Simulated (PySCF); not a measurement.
# C2H10Al2 ((H2Al-mu-Me)2): the cost of one run

Program: PySCF 2.14.0. Level of theory: levels as typed in each script, gas phase, geometry from GFN2-xTB. These are calculated values, not measurements.

### 1 Where the work starts

14 atoms, charge 0, spin multiplicity 1.

Bond lengths: Al1–H2 1.555 Å, Al1–H3 1.552 Å, Al1–C4 2.169 Å, Al1–C8 2.169 Å, C4–Al5 2.169 Å, C4–H9 1.106 Å, C4–H10 1.106 Å, C4–H11 1.109 Å, Al5–H6 1.555 Å, Al5–H7 1.552 Å, Al5–C8 2.169 Å, C8–H12 1.106 Å, C8–H13 1.106 Å, C8–H14 1.109 Å. Angles: H2–Al1–H3 117.1°, H2–Al1–C4 103.4°, H2–Al1–C8 113.3°, H3–Al1–C4 113.4°, H3–Al1–C8 103.5°, C4–Al1–C8 105.9°, Al1–C4–Al5 74.1°, Al1–C4–H9 150.6°, Al1–C4–H10 85.7°, Al1–C4–H11 99.7°, Al5–C4–H9 85.7°, Al5–C4–H10 150.6°, Al5–C4–H11 99.3°, H9–C4–H10 103.5°, H9–C4–H11 104.5°, H10–C4–H11 105.0°, C4–Al5–H6 103.4°, C4–Al5–H7 113.4° and more.

Coordinates:

```xyz
14

Al    1.3068    0.0000   -0.0008
H     2.1180   -0.1936    1.3118
H     2.1180    0.1936   -1.3099
C     0.0003   -1.7306   -0.0435
Al   -1.3065    0.0000   -0.0008
H    -2.1177   -0.1936    1.3118
H    -2.1177    0.1936   -1.3099
C     0.0003    1.7306    0.0454
H    -0.8684   -2.2722   -0.4615
H     0.8688   -2.2722   -0.4615
H    -0.0048   -1.9866    1.0357
H     0.8688    2.2722    0.4634
H    -0.8684    2.2722    0.4634
H    -0.0048    1.9866   -1.0338
```

### 2 Density, bond paths and surface potential (PBE0/def2-tzvp)

Contents of input.py:

```python
import numpy as np
from pyscf import gto, scf, dft
from pyscf.scf import atom_ks, atom_hf
from scipy.linalg import block_diag

def solve(mol, dm0=None, hcore=None):
    mf = (dft.UKS if mol.spin else dft.RKS)(mol, xc='pbe0')
    mf.grids.level = 3
    mf = mf.density_fit(auxbasis='def2-universal-jkfit')
    mf.conv_tol, mf.max_cycle = 1e-8, 80
    if hcore is not None:
        mf.get_hcore = lambda *args: hcore
    mf.kernel(dm0)
    if not mf.converged:
        mf = mf.newton().run(mf.mo_coeff, mf.mo_occ, max_cycle=30)
    assert mf.converged, 'SCF not converged'
    return mf

mol = gto.M(atom='''
Al     1.30683    -0.00001    -0.00083
H      2.11802    -0.19358     1.31184
H      2.11802     0.19360    -1.30988
C      0.00031    -1.73061    -0.04347
Al    -1.30649    -0.00001    -0.00083
H     -2.11768    -0.19358     1.31184
H     -2.11767     0.19360    -1.30988
C      0.00031     1.73063     0.04542
H     -0.86841    -2.27222    -0.46148
H      0.86875    -2.27222    -0.46148
H     -0.00479    -1.98655     1.03572
H      0.86875     2.27224     0.46343
H     -0.86841     2.27224     0.46343
H     -0.00479     1.98657    -1.03376
''', basis='def2-tzvp', charge=0, spin=0, verbose=4)
mf = solve(mol)
mf.analyze()
# spherically averaged free atoms, for the promolecule
atm = atom_ks.get_atm_nrks(mol, xc='pbe0')
pro = block_diag(*[(atm[a[0]][2] * atm[a[0]][3]) @ atm[a[0]][2].T for a in mol._atom])
np.savez('result.npz', e=mf.e_tot, c=mf.mo_coeff, occ=mf.mo_occ, eps=mf.mo_energy, pro=pro, dip=mf.dip_moment(verbose=0), s2=mf.spin_square()[0])
```

Run with:

```bash
OMP_NUM_THREADS=1 python input.py
```

**Question.** How long does this run take on 1 thread of Arm Neoverse V1, shared host, and how much memory does it need?

About 31 s, with a peak of 0.74 GiB.
